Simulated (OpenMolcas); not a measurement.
# Al, step by step

We compute a series of 9 runs (ROHF/def2-SVP, CASSCF(3,4)/def2-SVP, CASPT2(3,4)/def2-SVP, CASPT2[IPEA 0](3,4)/def2-SVP, SC-NEVPT2(3,4)/def2-SVP, PC-NEVPT2(3,4)/def2-SVP, MC-PDFT[tPBE](3,4)/def2-SVP, MC-PDFT[ftPBE](3,4)/def2-SVP, and more) of Al. 

The calculation is run with OpenMolcas 26.06.

70 further runs of the same task are left out: 70 set aside as unsound or not needed.

## (1) The energy at ROHF/def2-SVP (run 1)

step1.inp reads:

```
>>> EXPORT MOLCAS_PRINT=2

&GATEWAY
 BasLib=$CurrDir
 Coord
 1
 angstrom
 Al       0.000000       0.000000       0.000000
 Basis=def2-SVP
 Group=NoSym

&SEWARD

&SCF
 UHF
 Spin=2
 PrOrbitals=1 2

&RASSCF
 FileOrb=$Project.UnaOrb
 Spin=2
 Nactel=1 0 0
 Inactive=6
 Ras2=1
 OutOrbitals=Canonical
 OrbListing=Nothing
```

The basis set def2-SVP is read from a file made from the Basis Set Exchange's data (not shown).

Run with:

```bash
$ export MOLCAS_MEM=1860
$ pymolcas step1.inp > step1.log
```

The program printed, shortened:

```text
--- Start Module: gateway ---
[...]
--- Stop Module: gateway /rc=_RC_ALL_IS_WELL_ ---
[...]
      Basis functions           18
[...]
--- Start Module: scf ---
[...]
       Convergence after   8 Iterations
[...]
::    Total SCF energy                               -241.7893366379
[...]
      Total spin, S                                     0.5040268417
[...]
--- Stop Module: scf /rc=_RC_ALL_IS_WELL_ ---
--- Start Module: rasscf ---
[...]
      Number of active orbitals                  1
[...]
      Spin quantum number                      0.5
[...]
      Active orbitals                            1
[...]
      Number of CSFs                             1
[...]
      Number of root(s) required                 1
[...]
      Convergence after  7 iterations
[...]
      printout of CI-coefficients larger than  0.05 for root  1
      energy=    -241.786889
      conf/sym  1     Coeff  Weight
             1  u   1.00000 1.00000
      Natural orbitals and occupation numbers for root  1
      sym 1:   1.000000
      ************************************************************************************************************************
      *                                                    Final results                                                     *
[...]
::    RASSCF root number  1 Total energy:   -241.78688950
[...]
      Total electronic charge=   13.000000
      Total            charge=   -0.000000
[...]
      Dipole Moment (debye):
      Origin of the operator (angstrom)=    0.0000    0.0000    0.0000
                   X= -6.0154E-14               Y=  2.2601E-14               Z= -2.3919E-13           Total=  2.4767E-13
      Quadrupole Moment (debye*angstrom):
[...]
--- Stop Module: rasscf /rc=_RC_ALL_IS_WELL_ ---
[...]
```

Wall time 1.6 s (1 thread of AMD EPYC 9R45 (Zen 5), shared host); peak memory 0.37 GiB.

## (2) The Al atom: the energy at CASSCF(3,4)/def2-SVP (run 2)

step2.input reads:

```
* Al CASSCF

&GATEWAY
 BasLib = $CurrDir
 Coord
 1
 angstrom
 Al       0.000000       0.000000       0.000000
 Basis = def2-SVP
 Group = NoSym

&SEWARD

&RASSCF
 FileOrb = $CurrDir/step1.RasOrb
 Spin = 2
 Nactel = 3 0 0
 Inactive = 5
 Ras2 = 4
 OrbListing = Nothing
 OrbAppear = Compact
```

The basis set def2-SVP is read from a file made from the Basis Set Exchange's data (not shown).

Run with:

```bash
$ export MOLCAS_MEM=1860
$ pymolcas step2.input > step2.log
```

The program printed, shortened:

```text
--- Start Module: gateway ---
[...]
--- Stop Module: gateway /rc=_RC_ALL_IS_WELL_ ---
--- Start Module: seward ---
[...]
      Basis functions           18
--- Stop Module: seward /rc=_RC_ALL_IS_WELL_ ---
--- Start Module: rasscf ---
[...]
      Number of active orbitals                  4
[...]
      Spin quantum number                      0.5
[...]
      Active orbitals                            4
[...]
      Number of CSFs                            20
[...]
      Number of root(s) required                 1
[...]
      Convergence after 10 iterations
[...]
      printout of CI-coefficients larger than  0.05 for root  1
      energy=    -241.810336
      conf/sym  1111     Coeff  Weight
             1  2u00  -0.97802 0.95652
            15  0u20  -0.14745 0.02174
            18  0u02  -0.14745 0.02174
      Natural orbitals and occupation numbers for root  1
      sym 1:   1.913037   1.000000   0.043482   0.043482
      ************************************************************************************************************************
      *                                                    Final results                                                     *
[...]
::    RASSCF root number  1 Total energy:   -241.81033623
[...]
      Total electronic charge=   13.000000
      Total            charge=   -0.000000
[...]
      Dipole Moment (debye):
      Origin of the operator (angstrom)=    0.0000    0.0000    0.0000
                   X=  9.8398E-14               Y=  3.2232E-13               Z=  4.1329E-14           Total=  3.3953E-13
      Quadrupole Moment (debye*angstrom):
[...]
--- Stop Module: rasscf /rc=_RC_ALL_IS_WELL_ ---
[...]
```

Run time: 1.3 s. Hardware: 1 thread of AMD EPYC 9R45 (Zen 5), shared host; peak memory 0.37 GiB.

Run 3 isn't shown in full; the table further down has it.

## (3) The Al atom: a single-point energy at CASPT2[IPEA 0](3,4)/def2-SVP (run 4)

step4.inp reads:

```
* Al CASPT2
&GATEWAY
BASLIB = $CurrDir
COORD
1
angstrom
Al       0.000000       0.000000       0.000000
BASIS = def2-SVP
GROUP = NoSym
&SEWARD
&RASSCF
FILEORB = $CurrDir/step2.RasOrb
SPIN = 2
NACTEL = 3 0 0
INACTIVE = 5
RAS2 = 4
ORBLISTING = Nothing
ORBAPPEAR = Compact
&CASPT2
IPEA = 0
IMAGINARY = 0.1
FROZEN = 5
```

The basis set def2-SVP is read from a file made from the Basis Set Exchange's data (not shown).

Run the same way, it converges to -241.82851 Eh (log not shown).

Runs 5 to 8 aren't shown in full; the table further down has their settings and results.

## (4) The Al atom: the energy at MRCI(3,4)/def2-SVP (run 9)

step9.inp reads:

```
&GATEWAY
  BasLib
  $CurrDir
  Coord
  1
  angstrom
  Al       0.000000       0.000000       0.000000
  Basis
  def2-SVP
  Group
  NoSym

&SEWARD

&RASSCF
  FileOrb
  $CurrDir/step2.RasOrb
  Spin
  2
  Nactel
  3 0 0
  Inactive
  5
  Ras2
  4
  OrbListing
  Nothing
  OrbAppear
  Compact

&MOTRA
  LumOrb
  Frozen
  5

&GUGA
  Electrons
  3
  Spin
  2
  Inactive
  0
  Active
  4
  CIAll
  1

&MRCI
  SDCI
```

The basis set def2-SVP is read from a file made from the Basis Set Exchange's data (not shown).

Run with:

```bash
$ export MOLCAS_MEM=1860
$ pymolcas step9.inp > step9.log
```

The program printed, shortened:

```text
--- Start Module: gateway ---
[...]
--- Stop Module: gateway /rc=_RC_ALL_IS_WELL_ ---
[...]
      Basis functions           18
[...]
      Number of active orbitals                  4
[...]
      Spin quantum number                      0.5
[...]
      Active orbitals                            4
[...]
      Number of CSFs                            20
[...]
      Number of root(s) required                 1
[...]
      Convergence after  4 iterations
[...]
      printout of CI-coefficients larger than  0.05 for root  1
      energy=    -241.810336
      conf/sym  1111     Coeff  Weight
             1  2u00  -0.97802 0.95652
            15  0u20  -0.14745 0.02174
            18  0u02  -0.14745 0.02174
      Natural orbitals and occupation numbers for root  1
      sym 1:   1.913037   1.000000   0.043482   0.043482
      ************************************************************************************************************************
      *                                                    Final results                                                     *
[...]
::    RASSCF root number  1 Total energy:   -241.81033623
[...]
      Dipole Moment (debye):
      Origin of the operator (angstrom)=    0.0000    0.0000    0.0000
                   X= -7.0150E-13               Y=  6.2684E-14               Z= -2.0440E-13           Total=  7.3335E-13
      Quadrupole Moment (debye*angstrom):
[...]
      *** WARNING: Default frozen orbitals is overwritten by user input.
      *** Default values:   2
[...]
--- Start Module: guga ---
[...]
--- Stop Module: guga /rc=_RC_ALL_IS_WELL_ ---
--- Start Module: mrci ---
[...]
       (But an ACPF correction will be computed)
       USE THE DEFAULT ACPF G-VALUE GFAC=  0.66666666666666663
[...]
                      CI ENERGY:  -241.83360788
[...]
                ACPF CORRECTION:    -0.00019892
[...]
      Total electronic charge=   13.000000
      Total            charge=    0.000000
[...]
     ACPF CORRECTION:     -0.00019892
[...]
  CI State   1     Total energy:   -241.83360788     QDav:     -0.00060714     QACPF:     -0.00019892
[...]
--- Stop Module: mrci /rc=_RC_ALL_IS_WELL_ ---
[...]
```

It took 1.3 s on 1 thread of AMD EPYC 9R45 (Zen 5), shared host; peak memory 0.37 GiB.

## (5) Overview of the runs

| run | level | active rule | inactive | energy (Eh) | dipole moment (D) of the reference | wall time |
| --- | --- | --- | --- | --- | --- | --- |
| 1 | ROHF/def2-SVP | – | – | -241.786890 | 0.00 | 1.6 s |
| 2 | CASSCF(3,4)/def2-SVP | full valence | 5 | -241.810336 | 0.00 | 1.3 s |
| 3 | CASPT2(3,4)/def2-SVP | full valence | 5 | -241.825461 | 0.00 | 1.3 s |
| 4 | CASPT2[IPEA 0](3,4)/def2-SVP | full valence | 5 | -241.828508 | 0.00 | 1.2 s |
| 5 | SC-NEVPT2(3,4)/def2-SVP | full valence | 5 | -241.826938 | 0.00 | 1.2 s |
| 6 | PC-NEVPT2(3,4)/def2-SVP | full valence | 5 | -241.826990 | 0.00 | 1.3 s |
| 7 | MC-PDFT[tPBE](3,4)/def2-SVP | full valence | 5 | -242.138678 | 0.00 | 1.4 s |
| 8 | MC-PDFT[ftPBE](3,4)/def2-SVP | full valence | 5 | -242.195956 | 0.00 | 1.4 s |
| 9 | MRCI(3,4)/def2-SVP | full valence | 5 | -241.833608 | 0.00 | 1.3 s |

## (6) Summary of results

| quantity | value |
| --- | --- |
| Al atom, run 9: total energy | -241.83361 Eh |
| Al atom, run 9: dipole moment (CASSCF density) | 0.00 D |

Below the ROHF energy at the same shape and in the same basis (def2-SVP): CASSCF(3,4) -23.4 mEh; CASPT2(3,4) -38.6 mEh; CASPT2[IPEA 0](3,4) -41.6 mEh; SC-NEVPT2(3,4) -40.0 mEh; PC-NEVPT2(3,4) -40.1 mEh; MRCI(3,4) -46.7 mEh. Active-space methods hold only the correlation inside their space unless a perturbation or CI step follows. All runs together took 12 s, the longest 1.6 s.
